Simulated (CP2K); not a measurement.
**C2H6Cl2Si (SMILES CC[SiH](Cl)Cl) at GFN2-xTB**

What is the vertical electron affinity of C2H6Cl2Si at GFN2-xTB? 

Program for the calculation: CP2K 2026.2.

1 further run of the same task is left out (it didn't finish).

### 1 The molecule

The species is C2H6Cl2Si (11 atoms), meant as a singlet with charge 0. SMILES: `CC[SiH](Cl)Cl`. Geometry: a rough force-field guess. This is one conformer, not always the lowest.

Bond lengths: C1–C2 1.551 Å, C2–Si3 1.853 Å, Si3–Cl4 1.949 Å, Si3–Cl5 2.073 Å, C1–H6 1.067 Å, C1–H7 1.144 Å, C1–H8 1.051 Å, C2–H9 1.069 Å, C2–H10 1.108 Å, Si3–H11 1.520 Å. Some angles: C1–C2–Si3 114.6°, C2–Si3–Cl4 112.2°, C2–Si3–Cl5 110.3°, Cl4–Si3–Cl5 104.9°, C1–C2–H9 108.5°, C1–C2–H10 108.1°, Si3–C2–H9 110.5°, Si3–C2–H10 108.4°, C2–C1–H6 112.0°, C2–C1–H7 107.0°.

### 2 The energy at GFN2-xTB

The input, molecule.xyz:

```xyz
11

C      0.725200     1.111800     0.621300
C     -0.522500     0.441500    -0.011700
Si    -0.308900    -1.351700    -0.426300
Cl    -1.924500    -2.127100    -1.192100
Cl     1.140400    -1.584900    -1.890200
H      1.541400     1.166300    -0.064200
H      0.451400     2.203500     0.824400
H      1.016300     0.703800     1.545600
H     -0.801700     0.996600    -0.881500
H     -1.364100     0.538100     0.702000
H      0.112400    -2.155000     0.793200
```

The input, qs.inp:

```
&GLOBAL
 PROJECT_NAME qs
 RUN_TYPE ENERGY
 PRINT_LEVEL MEDIUM
&END GLOBAL
&FORCE_EVAL
 METHOD QUICKSTEP
 &DFT
  ! Quickstep
  &QS
   METHOD XTB
   EPS_DEFAULT 1.0E-10
   &XTB
    GFN_TYPE TBLITE
    &TBLITE
     METHOD GFN2
    &END TBLITE
    CHECK_ATOMIC_CHARGES F
   &END XTB
  &END QS
  &POISSON
   PERIODIC NONE
   POISSON_SOLVER ANALYTIC
  &END POISSON
  ! SCF settings
  &SCF
   SCF_GUESS ATOMIC
   EPS_SCF 1.0E-07
   MAX_SCF 150
   ADDED_MOS 8
   &DIAGONALIZATION
    ALGORITHM STANDARD
   &END DIAGONALIZATION
   &MIXING
    METHOD DIRECT_P_MIXING
    ALPHA 0.4
   &END MIXING
  &END SCF
  &PRINT
   &MOMENTS
    PERIODIC F
    REFERENCE COM
    MAX_MOMENT 1
   &END MOMENTS
   &MO ON
    ENERGIES T
    OCCUPATION_NUMBERS T
    NDIGITS 6
    &EACH
     QS_SCF 0
    &END EACH
    ADD_LAST NUMERIC
   &END MO
   &HIRSHFELD OFF
   &END HIRSHFELD
  &END PRINT
 &END DFT
 ! atoms, cell and kinds
 &SUBSYS
  &CELL
   ABC 13.5 14.4 13.4
   PERIODIC NONE
  &END CELL
  &TOPOLOGY
   COORD_FILE_NAME molecule.xyz
   COORD_FILE_FORMAT XYZ
   &CENTER_COORDINATES
   &END CENTER_COORDINATES
  &END TOPOLOGY
 &END SUBSYS
&END FORCE_EVAL
```

On the command line:

```
OMP_NUM_THREADS=1 cp2k.psmp -i qs.inp > qs.out 2>&1
```

The log of the run:

```text
CP2K| version string:                                       CP2K version 2026.2
[...]
 GLOBAL| Method name                                                        CP2K
[...]
 GLOBAL| Run type                                                         ENERGY
[...]
                             - Atoms:                                         11
[...]
                             - Spherical basis functions:                     41
[...]
 Number of electrons:                                                         32
[...]
  *** SCF run converged in    25 steps ***
[...]
  Fermi energy:                                                -0.22743384653592
[...]
 TB_DIPOLE| Moment [Debye]         -0.44549083       0.95318858       2.10195055
 TB_DIPOLE| Derivative [a.u.]       0.00000000       0.00000000       0.00000000
[...]
 ENERGY| Total FORCE_EVAL ( QS ) energy [hartree]            -18.248696450863797
[...]
```

It took 0.3 s on 1 thread of Arm Neoverse V1, shared host.

### 3 The doublet anion at the same level

molecule.xyz is that of step 2.

The input, gas.inp:

```
&global
    project gas
    run_type ENERGY
    print_level MEDIUM
&end global

&force_eval
    method Quickstep
    &dft
        charge -1
        multiplicity 2
        unrestricted_kohn_sham T
        &qs
            method XTB
            eps_default 1.0E-10
            &xtb
                gfn_type TBLITE
                &tblite
                    method GFN2
                &end tblite
                check_atomic_charges F
            &end xtb
        &end qs
        &poisson
            periodic NONE
            poisson_solver ANALYTIC
        &end poisson
        &scf
            scf_guess ATOMIC
            eps_scf 1.0E-07
            max_scf 150
            added_mos 4
            &diagonalization
                algorithm STANDARD
            &end diagonalization
            &mixing
                method DIRECT_P_MIXING
                alpha 0.4
            &end mixing
            &smear ON
                method FERMI_DIRAC
                electronic_temperature [K] 300
            &end smear
        &end scf
        &print
            &moments
                periodic F
                reference COM
                max_moment 1
            &end moments
            &mo ON
                energies T
                occupation_numbers T
                ndigits 6
                &each
                    qs_scf 0
                &end each
                add_last NUMERIC
            &end mo
            &hirshfeld OFF
            &end hirshfeld
        &end print
    &end dft
    &subsys
        &cell
            abc 13.5 14.4 13.4
            periodic NONE
        &end cell
        &topology
            coord_file_name molecule.xyz
            coord_file_format XYZ
            &center_coordinates
            &end center_coordinates
        &end topology
    &end subsys
&end force_eval
```

On the command line:

```
OMP_NUM_THREADS=1 cp2k.psmp gas.inp > gas.out
```

The log of the run:

```text
CP2K| version string:                                       CP2K version 2026.2
[...]
 GLOBAL| Method name                                                        CP2K
[...]
 GLOBAL| Run type                                                         ENERGY
[...]
                             - Atoms:                                         11
[...]
                             - Spherical basis functions:                     41
[...]
 Number of electrons:                                                         17
[...]
  *** SCF run converged in    23 steps ***
[...]
  Fermi energy:                                                 0.02073718931794
[...]
 TB_DIPOLE| Moment [Debye]         -0.22294780       0.62029133       0.85007772
 TB_DIPOLE| Derivative [a.u.]       0.00000000       0.00000000       0.00000000
[...]
 ENERGY| Total FORCE_EVAL ( QS ) energy [hartree]            -18.341657069726043
[...]
```

Run time: 0.34 s. Hardware: 1 thread of Arm Neoverse V1, shared host.

### 4 Summary of results

Level: GFN2-xTB.

| quantity | value |
| --- | --- |
| singlet C2H6Cl2Si: total energy | -18.24870 Eh |
| singlet C2H6Cl2Si: dipole moment (from atomic charges alone) | 2.35 D |
| singlet C2H6Cl2Si: HOMO energy | -11.34 eV |
| singlet C2H6Cl2Si: LUMO energy | -5.31 eV |
| singlet C2H6Cl2Si: HOMO–LUMO gap | 6.03 eV |
| doublet anion: total energy | -18.34166 Eh |
| doublet anion: HOMO energy (highest over α and β) | 0.27 eV |
| doublet anion: LUMO energy (lowest over α and β) | 0.86 eV |
| vertical electron affinity (to the doublet anion) | 2.530 eV |

In words: At fixed nuclei the extra electron is bound by 2.53 eV (244 kJ/mol). A minimal valence basis can't be trusted even for the sign of an electron affinity. No empirical shift is applied, and without it xTB methods put this difference several eV too high. The dipole (singlet C2H6Cl2Si) comes from point charges on the atoms alone, without atomic dipoles, so it is partial. The HOMO (doublet anion) lies at positive energy, 0.27 eV: the electron is unbound at this level or held by a compact basis; values depend on the basis.
